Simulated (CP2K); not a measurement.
# BSiH4O2F (SMILES OB(F)O[SiH3]) at AM1

What is the energy change on altering one bond length of BSiH4O2F at AM1? 

The calculation is run with CP2K 2026.2.

3 further runs of the same task are left out: 2 that didn't finish, 1 set aside as unsound or not needed.

## 1. The molecule

BSiH4O2F has 9 atoms, charge 0, and is taken as a singlet. SMILES: `OB(F)O[SiH3]`. The shape is that of a PBE0-D4/def2-TZVP optimisation. This is one conformer, not always the lowest.

Bond lengths: O1–B2 1.359 Å, B2–F3 1.334 Å, B2–O4 1.348 Å, O4–Si5 1.655 Å, O1–H6 0.960 Å, Si5–H7 1.480 Å, Si5–H8 1.484 Å, Si5–H9 1.484 Å. Some angles: O1–B2–F3 120.0°, O1–B2–O4 121.1°, F3–B2–O4 118.9°, B2–O4–Si5 131.9°, B2–O1–H6 113.4°, O4–Si5–H7 106.4°, O4–Si5–H8 110.2°, O4–Si5–H9 110.2°, H7–Si5–H8 110.1°, H7–Si5–H9 110.1°.

## 2. A single-point energy at AM1

molecule.inp

```
&GLOBAL
  PROJECT_NAME molecule
  RUN_TYPE ENERGY
  PRINT_LEVEL MEDIUM
&END GLOBAL

&FORCE_EVAL
  METHOD QS
  &DFT
    ! Quickstep
    &QS
      METHOD AM1
      EPS_DEFAULT 1.0E-10
      &SE
        &COULOMB
          CUTOFF [angstrom] 50
          RC_RANGE [angstrom] 0
        &END COULOMB
        &EXCHANGE
          CUTOFF [angstrom] 50
          RC_RANGE [angstrom] 0
        &END EXCHANGE
      &END SE
    &END QS
    &POISSON
      PERIODIC NONE
      POISSON_SOLVER ANALYTIC
    &END POISSON
    ! SCF settings
    &SCF
      SCF_GUESS ATOMIC
      EPS_SCF 1.0E-07
      MAX_SCF 150
      ADDED_MOS 8
      &DIAGONALIZATION
        ALGORITHM STANDARD
      &END DIAGONALIZATION
      &MIXING
        METHOD DIRECT_P_MIXING
        ALPHA 0.4
      &END MIXING
    &END SCF
    &PRINT
      &MOMENTS
        PERIODIC F
        REFERENCE COM
        MAX_MOMENT 1
      &END MOMENTS
      &MO ON
        ENERGIES T
        OCCUPATION_NUMBERS T
        NDIGITS 6
        &EACH
          QS_SCF 0
        &END EACH
        ADD_LAST NUMERIC
      &END MO
      &HIRSHFELD OFF
      &END HIRSHFELD
    &END PRINT
  &END DFT
  &SUBSYS
    ! vacuum box
    &CELL
      ABC 20.7 20.5 18.3
      PERIODIC NONE
    &END CELL
    &COORD
      SCALED T
      O    0.42058937   0.51642927   0.54792350
      B    0.47946377   0.54571707   0.54566667
      F    0.48516908   0.60882439   0.56234426
      O    0.53281159   0.51204878   0.52673224
      Si   0.54369565   0.43488780   0.50316940
      H    0.38636715   0.54536585   0.56213661
      H    0.61363285   0.42713171   0.48863934
      H    0.50602899   0.41963415   0.43634973
      H    0.52359903   0.39117561   0.56365027
    &END COORD
  &END SUBSYS
&END FORCE_EVAL
```

Started as:

```console
$ OMP_NUM_THREADS=1 cp2k.psmp -i molecule.inp -o molecule.out
```

Standard output:

```text
CP2K| version string:                                       CP2K version 2026.2
[...]
 GLOBAL| Method name                                                        CP2K
[...]
 GLOBAL| Run type                                                         ENERGY
[...]
                             - Atoms:                                          9
[...]
                             - Spherical basis functions:                     24
[...]
 Number of electrons:                                                         30
[...]
     1 P_Mix/Diag. 0.40E+00    0.0     0.80406543       -42.8277969715 -4.28E+01
[...]
    22 DIIS/Diag.  0.58E-07    0.0     0.00000010       -49.2237559521 -5.68E-14
  *** SCF run converged in    22 steps ***
  Core-core repulsion energy [eV]:                           2161.54802403116628
  Core Hamiltonian energy [eV]:                             -2204.16026176829837
  Two-electron integral energy [eV]:                        -2593.66856067620256
  Electronic energy [eV]:                                   -3500.99454210639988
  Total energy [eV]:                                        -1339.44651807523337
  Atomic reference energy [eV]:                              1328.40109970916865
  Heat of formation [kcal/mol]:                              -254.71341873487057
[...]
 SE_DIPOLE| Moment [Debye]          0.96785355       0.74270293       0.03269374
 SE_DIPOLE| Derivative [a.u.]       0.00000000       0.00000000       0.00000000
 ENERGY| Total FORCE_EVAL ( QS ) energy [hartree]            -49.223755952143826
[...]
```

It took 1.3 s on 1 thread of Intel Xeon at 2.70GHz, shared host; peak memory 0.19 GiB.

## 3. The distorted shape at the same level

job.inp

```
&FORCE_EVAL
   METHOD Quickstep
   &DFT
      &QS
         METHOD AM1
         EPS_DEFAULT 1.0E-10
         &SE
            &COULOMB
               CUTOFF [angstrom] 50
               RC_RANGE [angstrom] 0
            &END COULOMB
            &EXCHANGE
               CUTOFF [angstrom] 50
               RC_RANGE [angstrom] 0
            &END EXCHANGE
         &END SE
      &END QS
      # cluster boundary conditions
      &POISSON
         PERIODIC NONE
         POISSON_SOLVER ANALYTIC
      &END POISSON
      &SCF
         SCF_GUESS ATOMIC
         EPS_SCF 1.0E-07
         MAX_SCF 150
         ADDED_MOS 8
         &DIAGONALIZATION
            ALGORITHM STANDARD
         &END DIAGONALIZATION
         &MIXING
            METHOD DIRECT_P_MIXING
            ALPHA 0.4
         &END MIXING
      &END SCF
      &PRINT
         &MOMENTS
            PERIODIC F
            REFERENCE COM
            MAX_MOMENT 1
         &END MOMENTS
         &MO ON
            ENERGIES T
            OCCUPATION_NUMBERS T
            NDIGITS 6
            &EACH
               QS_SCF 0
            &END EACH
            ADD_LAST NUMERIC
         &END MO
         &HIRSHFELD OFF
         &END HIRSHFELD
      &END PRINT
   &END DFT
   # atoms, cell and kinds
   &SUBSYS
      # box in angstrom
      &CELL
         ABC 20.7 20.5 18.9
         PERIODIC NONE
      &END CELL
      &COORD
         SCALED T
         O    0.42058937   0.51642927   0.56257582
         B    0.47946377   0.54571707   0.56039063
         F    0.48516908   0.60882439   0.57653878
         O    0.53281159   0.51204878   0.54205730
         Si   0.54369565   0.43488780   0.51924249
         H    0.38636715   0.54536585   0.57633772
         H    0.61363285   0.42713171   0.50517370
         H    0.48719671   0.41200776   0.42219667
         H    0.52359903   0.39117561   0.57780333
      &END COORD
   &END SUBSYS
&END FORCE_EVAL

&GLOBAL
   PROJECT job
   RUN_TYPE ENERGY
   PRINT_LEVEL MEDIUM
&END GLOBAL
```

Started as:

```console
$ OMP_NUM_THREADS=1 cp2k.psmp -i job.inp -o job.out
```

Standard output:

```text
CP2K| version string:                                       CP2K version 2026.2
[...]
 GLOBAL| Method name                                                        CP2K
[...]
 GLOBAL| Run type                                                         ENERGY
[...]
                             - Atoms:                                          9
[...]
                             - Spherical basis functions:                     24
[...]
 Number of electrons:                                                         30
[...]
     1 P_Mix/Diag. 0.40E+00    0.0     0.76900711       -42.8818963164 -4.29E+01
[...]
    20 DIIS/Diag.  0.44E-07    0.0     0.00000008       -49.1400614262 -3.55E-14
  *** SCF run converged in    20 steps ***
  Core-core repulsion energy [eV]:                           2140.36880460018847
  Core Hamiltonian energy [eV]:                             -2204.08199951412644
  Two-electron integral energy [eV]:                        -2546.91175857673989
  Electronic energy [eV]:                                   -3477.53787880249638
  Total energy [eV]:                                        -1337.16907420230791
  Atomic reference energy [eV]:                              1328.40109970916865
  Heat of formation [kcal/mol]:                              -202.19431120772774
[...]
 SE_DIPOLE| Moment [Debye]          0.97010066       0.63483201      -0.04024244
 SE_DIPOLE| Derivative [a.u.]       0.00000000       0.00000000       0.00000000
 ENERGY| Total FORCE_EVAL ( QS ) energy [hartree]            -49.140061426171499
[...]
```

Run time: 1.3 s. Hardware: 1 thread of Intel Xeon at 2.70GHz, shared host; peak memory 0.19 GiB.

## 4. What came out

At AM1:

| quantity | value |
| --- | --- |
| first shape: total energy | -49.22376 Eh |
| first shape: dipole moment | 1.22 D |
| first shape: HOMO energy | -11.42 eV |
| first shape: LUMO energy | 0.63 eV |
| first shape: HOMO–LUMO gap | 12.05 eV |
| first shape: heat of formation | -254.7 kcal/mol |
| distorted shape: total energy | -49.14006 Eh |
| distorted shape: dipole moment | 1.16 D |
| distorted shape: HOMO energy | -9.62 eV |
| distorted shape: LUMO energy | -0.23 eV |
| distorted shape: HOMO–LUMO gap | 9.39 eV |
| distorted shape: heat of formation | -202.2 kcal/mol |
| energy change with the Si5–H8 bond stretched from 1.484 to 2.225 Å | 2.277 eV |

In words: With the Si5–H8 bond stretched from 1.484 to 2.225 Å the energy rises by 2.28 eV (53 kcal/mol). The first shape isn't relaxed at this level, so the change isn't measured from a minimum.
